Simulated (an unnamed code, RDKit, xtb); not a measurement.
# Isomers of C6H7NO, a sample narrowed down

Which of a sample of isomers of C6H7NO is the most stable in the gas at 298.15 K, and what are its properties? The sample is small against all isomers, and the most stable one of this formula need not be in it.

The funnel: GFN2-xTB relaxations, single points with a density functional, relaxations at PBE-D3(BJ)/def2-SVP, harmonic vibrations (at GFN2-xTB), and a last energy at a higher level. All values are calculated.

## Step 1: Drawing up candidates

Isomers were taken from a list of plausible structures; this is a sample, not all of them. That gives 3 candidates.

```csv
label,SMILES,spin
c054,N#CC[C@@H]1CCC1=O,singlet
c285,N#CC[C@@H]1CC=C1O,singlet
c423,N#CCC1=C(O)CC1,singlet
```

Candidates are built by distance geometry, with a force field where one applies, in up to four conformers (letters a to d).

## Step 2: Search with GFN2-xTB

All 6 starts are relaxed the same way. One of them, c285a (taken from a list of tautomers, embedded by distance geometry and MMFF94), in full:

File start.xyz:

```xyz
15
c285a
C      1.063916     1.493441    -0.953913
C      0.299666     1.125268     0.226541
C     -1.176482     1.617629     0.131560
C     -2.054792     1.239324     1.350513
C     -2.906531     0.525357     0.393015
C     -2.087582     0.761618    -0.681298
N      1.690444     1.766496    -1.908275
O     -2.103527     0.406213    -1.875625
H      0.733463     1.618090     1.104633
H      0.323509     0.033312     0.417027
H     -1.229119     2.691499    -0.078247
H     -1.543707     0.672739     2.150080
H     -2.540528     2.111638     1.844258
H     -3.849521    -0.076490     0.539595
H     -2.910042    -0.131054    -2.087877
```

Run with:

```sh
xtb start.xyz --gfn 2 --opt
```

Output (excerpt; [...] marks lines left out):

```text
* xtb version 6.7.1
[...]
          :  # basis functions                  39          :
[...]
          :  # electrons                        42          :
[...]
          :  Hamiltonian                  GFN2-xTB          :
[...]
          :  net charge                          0          :
          :  unpaired electrons                  0          :
[...]
   *** convergence criteria satisfied after 12 iterations ***
[...]
   *** GEOMETRY OPTIMIZATION CONVERGED AFTER 13 ITERATIONS ***
[...]
   *** convergence criteria satisfied after 3 iterations ***
[...]
         ::                     SUMMARY                     ::
         :::::::::::::::::::::::::::::::::::::::::::::::::::::
         :: total energy             -23.316548043955 Eh    ::
         :: gradient norm              0.000419560881 Eh/a0 ::
         :: HOMO-LUMO gap              4.816545038437 eV    ::
         ::.................................................::
         :: SCC energy               -23.679088204319 Eh    ::
         :: -> isotropic ES            0.029247841446 Eh    ::
         :: -> anisotropic ES          0.003992206176 Eh    ::
         :: -> anisotropic XC          0.021830518168 Eh    ::
         :: -> dispersion             -0.010190324284 Eh    ::
         :: repulsion energy           0.362540160364 Eh    ::
         :: add. restraining           0.000000000000 Eh    ::
         :: total charge               0.000000000000 e     ::
         :::::::::::::::::::::::::::::::::::::::::::::::::::::
[...]
        21        2.0000           -0.3834149             -10.4333 (HOMO)
        22                         -0.2064101              -5.6167 (LUMO)
[...]
     #   Z          covCN         q      C6AA      α(0)
     1   6          1.898     0.119    28.174     8.573
     2   6          3.804    -0.052    21.508     6.602
     3   6          4.154    -0.019    20.824     6.481
     4   6          4.138    -0.062    21.606     6.602
     5   6          3.182    -0.106    30.186     8.968
     6   6          3.152     0.134    24.806     8.146
     7   7          0.911    -0.235    26.146     7.395
     8   8          1.659    -0.377    20.403     6.098
     9   1          0.924     0.069     2.095     2.263
    10   1          0.924     0.070     2.085     2.258
    11   1          0.924     0.048     2.345     2.395
    12   1          0.925     0.039     2.459     2.452
    13   1          0.925     0.039     2.460     2.453
    14   1          0.926     0.026     2.637     2.539
[...]
     #   Z sym  total        # sym  WBO       # sym  WBO       # sym  WBO
 ---------------------------------------------------------------------------
     1   6      3.946 --     7      2.853     2      1.051
     2   6      3.997 --     1      1.051     3      0.966    10      0.946
                             9      0.943
     3   6      3.987 --     6      0.992     4      0.977     2      0.966
                            11      0.961
     4   6      3.989 --     5      1.013     3      0.977    13      0.972
                            12      0.971
     5   6      3.960 --     6      1.779     4      1.013    14      0.971
                             8      0.141
     6   6      3.932 --     5      1.779     8      1.088     3      0.992
     7   7      3.008 --     1      2.853
     8   8      2.152 --     6      1.088    15      0.886     5      0.141
     9   1      0.995 --     2      0.943
[...]
molecular dipole:
                 x           y           z       tot (Debye)
 q only:       -0.773      -0.356       0.838
   full:       -1.158      -0.541       1.266       4.573
molecular quadrupole (traceless):
[...]
          | TOTAL ENERGY              -23.316548043955 Eh   |
          | GRADIENT NORM               0.000419560881 Eh/α |
          | HOMO-LUMO GAP               4.816545038437 eV   |
           -------------------------------------------------
[...]
```

## Step 3: The minima found

6 of the 6 relaxations converged. 6 distinct structures remain:

```csv
label,start,SMILES after,spin,energy (kcal/mol)
c054a,drawn,N#CC[C@@H]1CCC1=O,singlet,0.0
c423b,drawn,N#CCC1=C(O)CC1,singlet,12.5
c423a,drawn,N#CCC1=C(O)CC1,singlet,13.1
c285a,drawn,N#CC[C@@H]1CC=C1O,singlet,15.0
c285b,drawn,N#CC[C@@H]1CC=C1O,singlet,16.0
c285c,drawn,N#CC[C@@H]1CC=C1O,singlet,16.7
```

## Step 4: Screening with a density functional

A choice of the minima (the low ones first, few conformers of a pattern, up to a cap) and the lowest that fell apart get a single point at r2SCAN-D4/def2-SVP on the tight-binding geometry, and one at HF/STO-3G for comparison. Some singlets are also tried as triplets at the same geometry (label ending in t). Within 40 kcal/mol but not screened, among others: c285c. The first, c054a:

File input.yaml:

```yaml
crystal:
  periodic: [false, false, false]
  atoms:
    - symbol: C
      position_ang: [-0.270572, -0.225747, -0.455950]
    - symbol: C
      position_ang: [-1.199198, 0.792859, -0.032661]
    - symbol: C
      position_ang: [-1.930247, 0.367470, 1.244990]
    - symbol: C
      position_ang: [-1.065667, -0.190726, 2.396487]
    - symbol: C
      position_ang: [-1.780546, -1.550649, 2.287022]
    - symbol: C
      position_ang: [-2.611943, -0.994484, 1.155429]
    - symbol: N
      position_ang: [0.470002, -1.037801, -0.768552]
    - symbol: O
      position_ang: [-3.464323, -1.433318, 0.442788]
    - symbol: H
      position_ang: [-0.644984, 1.721282, 0.136067]
    - symbol: H
      position_ang: [-1.925558, 0.953568, -0.834674]
    - symbol: H
      position_ang: [-2.618467, 1.162487, 1.541384]
    - symbol: H
      position_ang: [-1.205327, 0.317988, 3.347370]
    - symbol: H
      position_ang: [-0.003136, -0.233253, 2.166574]
    - symbol: H
      position_ang: [-1.150155, -2.384576, 1.983012]
    - symbol: H
      position_ang: [-2.362475, -1.855866, 3.154681]
basis:
  gaussian: {orbitals: def2-SVP}
hamiltonian: {xc: r2scan, dispersion: d4}
scf: {lower_state_search: "off"}
output: {orbitals: {seedname: orbitals}}
```

Run with:

```sh
dft run input.yaml --threads 2 --pin off --max-ram 5220MiB --events-out events.jsonl --progress --plain --runs-dir runs
```

Output (excerpt; [...] marks lines left out):

```text
Warning: RAYON_NUM_THREADS=2 ignored (pool sized by the plan → 2); use --threads N
Functional definition: r2SCAN
  name "r2SCAN"
[...]
1669 factors; their error is unknown
[...]
mean field -9858.64373996 eV, -362.2984750148 hartree, gradient 5.7e-6 eV, S^2 0.000000; 0 other end points of the search recorded, 0 dependent functions left out
reference -9858.64374922 eV, -362.2984753550 hartree; 29, 29 occupied and 118, 118 virtual orbitals, 1669 factors
Total energy: -9858.74416265 eV, -362.3021654806 hartree
Checks for a lower state left out: stability, starts, cluster_reference, orbital_swaps, neighbouring_geometries, increment
```

It took 3.9 s on 2 threads of Arm Neoverse V1, shared host; peak memory 0.18 GiB.

Relative energies in kcal/mol, each column from its lowest structure that stays in one piece:

```
 label             SMILES     spin  GFN2-xTB  HF/STO-3G  r2SCAN-D4/def2-SVP
 c054a  N#CC[C@@H]1CCC1=O  singlet       0.0        0.0                 0.0
 c423b     N#CCC1=C(O)CC1  singlet      12.5       22.9                15.0
 c423a     N#CCC1=C(O)CC1  singlet      13.1       23.6                15.4
 c285a  N#CC[C@@H]1CC=C1O  singlet      15.0       25.7                15.7
 c285b  N#CC[C@@H]1CC=C1O  singlet      16.0       26.8                17.1
c054at  N#CC[C@@H]1CCC1=O  triplet         –          –                79.9
c423bt     N#CCC1=C(O)CC1  triplet         –          –               111.4
```

## Step 5: Relaxing the best candidates

3 candidates are relaxed at PBE-D3(BJ)/def2-SVP (chosen among the lowest in one piece, one conformer a pattern). The first, c054a:

input.yaml: that of step 4 with these lines changed.

```diff
@@ -15,3 +15,3 @@
       position_ang: [-2.611943, -0.994484, 1.155429]
-    - symbol: N
+    - symbol: "N"
       position_ang: [0.470002, -1.037801, -0.768552]
@@ -34,5 +34,10 @@
 basis:
-  gaussian: {orbitals: def2-SVP}
-hamiltonian: {xc: r2scan, dispersion: d4}
-scf: {lower_state_search: "off"}
-output: {orbitals: {seedname: orbitals}}
+  gaussian:
+    orbitals: def2-SVP
+hamiltonian:
+  xc: {name: PBE}
+  dispersion: d3bj
+scf:
+  lower_state_search: off
+relax:
+  f_tol: 0.006
```

Run with:

```sh
dft run input.yaml --threads 2 --pin off --max-ram 5220MiB --events-out events.jsonl --progress --plain --runs-dir runs
```

Output (excerpt; [...] marks lines left out):

```text
Warning: RAYON_NUM_THREADS=2 ignored (pool sized by the plan → 2); use --threads N
[...]
Functional definition: PBE
  name "PBE"
[...]
1669 factors; their error is unknown
[...]
mean field -9852.35030511 eV, -362.0671955500 hartree, gradient 5.6e-6 eV, S^2 0.000000; 0 other end points of the search recorded, 0 dependent functions left out
[...]
reference -9852.35033936 eV, -362.0671968086 hartree; 29, 29 occupied and 118, 118 virtual orbitals, 1669 factors
relax step   1: F+E_penalty+E_count = -9852.74556367 eV  Δ(F+E_penalty+E_count) = +0.000e0 eV  max|allowed force component| = 2.596e0 eV/Å  Δτ_max = 0.0000 Å  (21 SCF iters, accepted)
[...]
relax step   5: F+E_penalty+E_count = -9852.89681524 eV  Δ(F+E_penalty+E_count) = -1.083e-3 eV  max|allowed force component| = 7.400e-2 eV/Å  Δτ_max = 0.0171 Å  (22 SCF iters, accepted)
[...]
Atom 6 at     0.733829    -0.665131    -0.937896 Å, force    -0.000389     0.000296     0.000269 eV/Å
Atom 7 at    -3.253155    -1.584861     0.280832 Å, force    -0.000223     0.001102    -0.001285 eV/Å
Atom 8 at    -0.852943     1.877455     0.083127 Å, force     0.000094    -0.000214     0.000194 eV/Å
Atom 9 at    -2.031342     0.904651    -0.842848 Å, force    -0.000063    -0.000545     0.000217 eV/Å
Atom 10 at    -2.571289     1.044806     1.627744 Å, force     0.000006     0.000349    -0.000162 eV/Å
Atom 11 at    -0.877895     0.290849     3.278135 Å, force     0.000549    -0.000105    -0.000522 eV/Å
Atom 12 at     0.017296    -0.611923     1.999225 Å, force     0.000090    -0.000253     0.000150 eV/Å
Atom 13 at    -1.507088    -2.564434     2.432919 Å, force     0.000061    -0.000368     0.000221 eV/Å
Atom 14 at    -2.666977    -1.495230     3.297789 Å, force    -0.000132    -0.000419     0.000459 eV/Å
Dipole moment:    -0.274482     0.598058     0.662624 e Å
Checks for a lower state left out: stability, starts, cluster_reference, orbital_swaps, neighbouring_geometries, increment
```

It took 45 s on 2 threads of Arm Neoverse V1, shared host; peak memory 0.18 GiB.

Energy change by step (eV): 0.0000, -0.1379, -0.1486, -0.1502, -0.1513, -0.1524, -0.1540, -0.1556, -0.1575, -0.1600, -0.1629, -0.1666, -0.1675, -0.1677, -0.1677, -0.1677, -0.1677.

After the run. Bond lengths: C1–C2 1.464 Å, C2–C3 1.535 Å, C3–C4 1.559 Å, C4–C5 1.558 Å, C3–C6 1.546 Å, C5–C6 1.534 Å, C1–N7 1.171 Å, C6–O8 1.207 Å, C2–H9 1.111 Å, C2–H10 1.111 Å, C3–H11 1.112 Å, C4–H12 1.105 Å, C4–H13 1.107 Å, C5–H14 1.108 Å, C5–H15 1.111 Å. Some angles: C1–C2–C3 112.7°, C2–C1–N7 177.9°, C2–C3–C4 122.2°, C2–C3–C6 117.3°, C4–C3–C6 87.3°, C3–C4–C5 90.5°, C4–C5–C6 87.7°, C3–C6–C5 91.9°, C3–C6–O8 132.6°, C5–C6–O8 135.1°.

## Step 6: The relaxed candidates

```
label     spin  r2SCAN-D4/def2-SVP (kcal/mol)  PBE-D3(BJ)/def2-SVP, relaxed (kcal/mol)  time
c054a  singlet                            0.0                                      0.0  45 s
c423b  singlet                           15.0                                     14.2  33 s
c285a  singlet                           15.7                                     15.6  15 s
```

c054a: Bond lengths: C1–C2 1.464 Å, C2–C3 1.535 Å, C3–C4 1.559 Å, C4–C5 1.558 Å, C3–C6 1.546 Å, C5–C6 1.534 Å, C1–N7 1.171 Å, C6–O8 1.207 Å, C2–H9 1.111 Å, C2–H10 1.111 Å, C3–H11 1.112 Å, C4–H12 1.105 Å, C4–H13 1.107 Å, C5–H14 1.108 Å, C5–H15 1.111 Å. Some angles: C1–C2–C3 112.7°, C2–C1–N7 177.9°, C2–C3–C4 122.2°, C2–C3–C6 117.3°, C4–C3–C6 87.3°, C3–C4–C5 90.5°, C4–C5–C6 87.7°, C3–C6–C5 91.9°, C3–C6–O8 132.6°, C5–C6–O8 135.1°.

c423b: Bond lengths: C1–C2 1.470 Å, C2–C3 1.501 Å, C3–C4 1.363 Å, C4–C5 1.505 Å, C3–C6 1.520 Å, C5–C6 1.572 Å, C1–N7 1.171 Å, C4–O8 1.346 Å, C2–H9 1.112 Å, C2–H10 1.114 Å, O8–H11 0.977 Å, C5–H12 1.110 Å, C5–H13 1.110 Å, C6–H14 1.111 Å, C6–H15 1.112 Å. Some angles: C1–C2–C3 112.8°, C2–C1–N7 178.3°, C2–C3–C4 135.4°, C2–C3–C6 132.1°, C4–C3–C6 92.5°, C3–C4–C5 95.4°, C3–C4–O8 137.8°, C5–C4–O8 126.8°, C4–C5–C6 85.3°, C3–C6–C5 86.8°.

c285a: Bond lengths: C1–C2 1.463 Å, C2–C3 1.538 Å, C3–C4 1.572 Å, C4–C5 1.522 Å, C3–C6 1.511 Å, C5–C6 1.359 Å, C1–N7 1.171 Å, C6–O8 1.344 Å, C2–H9 1.111 Å, C2–H10 1.112 Å, C3–H11 1.111 Å, C4–H12 1.112 Å, C4–H13 1.111 Å, C5–H14 1.099 Å, O8–H15 0.977 Å. Some angles: C1–C2–C3 113.6°, C2–C1–N7 179.1°, C2–C3–C4 115.5°, C2–C3–C6 117.4°, C4–C3–C6 85.0°, C3–C4–C5 86.9°, C4–C5–C6 92.5°, C3–C6–C5 95.6°, C3–C6–O8 125.9°, C5–C6–O8 138.6°.

## Step 7: Harmonic analysis of the finalists

The lowest few go on as finalists. In this search the thermal terms come from GFN2-xTB at its own nearest minimum. The first, c054a:

File start.xyz:

```xyz
15
c054a
C     -0.147454     0.014380    -0.572922
C     -1.239142     0.846852    -0.065699
C     -1.856794     0.293248     1.226055
C     -0.987118    -0.322026     2.364580
C     -1.946291    -1.546922     2.454440
C     -2.576233    -1.072480     1.138487
N      0.733829    -0.665131    -0.937896
O     -3.253155    -1.584861     0.280832
H     -0.852943     1.877455     0.083127
H     -2.031342     0.904651    -0.842848
H     -2.571289     1.044806     1.627744
H     -0.877895     0.290849     3.278135
H      0.017296    -0.611923     1.999225
H     -1.507088    -2.564434     2.432919
H     -2.666977    -1.495230     3.297789
```

Run with:

```sh
xtb start.xyz --gfn 2 --ohess tight
```

Output (excerpt; [...] marks lines left out):

```text
* xtb version 6.7.1
[...]
          :  # basis functions                  39          :
[...]
          :  # electrons                        42          :
[...]
          :  Hamiltonian                  GFN2-xTB          :
[...]
          :  net charge                          0          :
          :  unpaired electrons                  0          :
[...]
   *** convergence criteria satisfied after 11 iterations ***
[...]
   *** GEOMETRY OPTIMIZATION CONVERGED AFTER 22 ITERATIONS ***
[...]
   *** convergence criteria satisfied after 3 iterations ***
[...]
         ::                     SUMMARY                     ::
         :::::::::::::::::::::::::::::::::::::::::::::::::::::
         :: total energy             -23.340494478172 Eh    ::
         :: gradient norm              0.000782742523 Eh/a0 ::
         :: HOMO-LUMO gap              3.774738125974 eV    ::
         ::.................................................::
         :: SCC energy               -23.693545564177 Eh    ::
         :: -> isotropic ES            0.032700808024 Eh    ::
         :: -> anisotropic ES          0.001385009682 Eh    ::
         :: -> anisotropic XC          0.023210209667 Eh    ::
         :: -> dispersion             -0.010596780978 Eh    ::
         :: repulsion energy           0.353051086006 Eh    ::
         :: add. restraining           0.000000000000 Eh    ::
         :: total charge              -0.000000000000 e     ::
         :::::::::::::::::::::::::::::::::::::::::::::::::::::
[...]
        21        2.0000           -0.4044962             -11.0069 (HOMO)
        22                         -0.2657772              -7.2322 (LUMO)
[...]
molecular dipole:
                 x           y           z       tot (Debye)
 q only:        0.164       0.964       0.924
   full:       -0.032       1.385       1.136       4.553
molecular quadrupole (traceless):
[...]
          | TOTAL ENERGY              -23.340494478171 Eh   |
          | TOTAL ENTHALPY            -23.215478260050 Eh   |
          | TOTAL FREE ENERGY         -23.256987692876 Eh   |
          | GRADIENT NORM               0.000783018928 Eh/α |
[...]
```

## Step 8: Thermal terms of the finalists

As xtb prints them, at 298.15 K, with its own treatment of low modes:

```csv
label,SMILES,spin,lowest mode (cm⁻¹),zero-point (kcal/mol),G − E (kcal/mol)
c054a,N#CC[C@@H]1CCC1=O,singlet,47,73.0,52.4
c423b,N#CCC1=C(O)CC1,singlet,38,72.7,52.3
c285a,N#CC[C@@H]1CC=C1O,singlet,52,72.7,52.3
```

## Step 9: Energies at the top level

Single points at CCSD(T)/def2-SVP + MP2/def2-TZVPP - MP2/def2-SVP on the refined geometries decide the order.

c054a, CCSD(T)/def2-SVP:

File input.yaml:

```yaml
basis:
  gaussian:
    orbitals: def2-SVP
crystal:
  periodic: [false, false, false]
  atoms:
    - symbol: C
      position_ang: [-0.147454, 0.014380, -0.572922]
    - symbol: C
      position_ang: [-1.239142, 0.846852, -0.065699]
    - symbol: C
      position_ang: [-1.856794, 0.293248, 1.226055]
    - symbol: C
      position_ang: [-0.987118, -0.322026, 2.364580]
    - symbol: C
      position_ang: [-1.946291, -1.546922, 2.454440]
    - symbol: C
      position_ang: [-2.576233, -1.072480, 1.138487]
    - symbol: "N"
      position_ang: [0.733829, -0.665131, -0.937896]
    - symbol: O
      position_ang: [-3.253155, -1.584861, 0.280832]
    - symbol: H
      position_ang: [-0.852943, 1.877455, 0.083127]
    - symbol: H
      position_ang: [-2.031342, 0.904651, -0.842848]
    - symbol: H
      position_ang: [-2.571289, 1.044806, 1.627744]
    - symbol: H
      position_ang: [-0.877895, 0.290849, 3.278135]
    - symbol: H
      position_ang: [0.017296, -0.611923, 1.999225]
    - symbol: H
      position_ang: [-1.507088, -2.564434, 2.432919]
    - symbol: H
      position_ang: [-2.666977, -1.495230, 3.297789]
correlation:
  method: ccsd_t
  frozen_orbitals: {"N": 1, H: 0, C: 1, O: 1}
total_charge: 0
```

Run with:

```sh
dft run input.yaml --threads 2 --pin off --max-ram 5220MiB --events-out events.jsonl --progress --plain --runs-dir runs
```

Output (excerpt; [...] marks lines left out):

```text
Warning: RAYON_NUM_THREADS=2 ignored (pool sized by the plan → 2); use --threads N
Functional definition: HF
  name "HF"
[...]
1515 factors; integrals over basis functions are off by at most 1.4e-3 eV
[...]
mean field -9803.77326197 eV, -360.2820221412 hartree, gradient 1.6e-6 eV, S^2 0.000000; 0 other end points of the search recorded, 0 dependent functions left out
8 core orbitals not correlated: weight in the atoms' cores, before any rotation towards them, 1.000 or more for the frozen orbitals, at most 0.000 for the correlated occupied ones
reference -9803.77326197 eV, -360.2820221412 hartree; 21, 21 occupied and 118, 118 virtual orbitals, 1515 factors
second order -30.98463782 eV of doubles, -0.00000000 eV of singles
cycle   1  -31.17064870 eV  change   -1.9e-1 eV  update   1.4e-1
[...]
cycle   9  -32.34158193 eV  change   -2.4e-5 eV  update   2.9e-5
perturbative correction -1.23618741 eV, -0.0454290494 hartree
Total energy: -9837.35103132 eV, -361.5159824048 hartree
```

It took 73 s on 2 threads of Arm Neoverse V1, shared host; peak memory 1.4 GiB.

(Continued in part 2 of 2.)
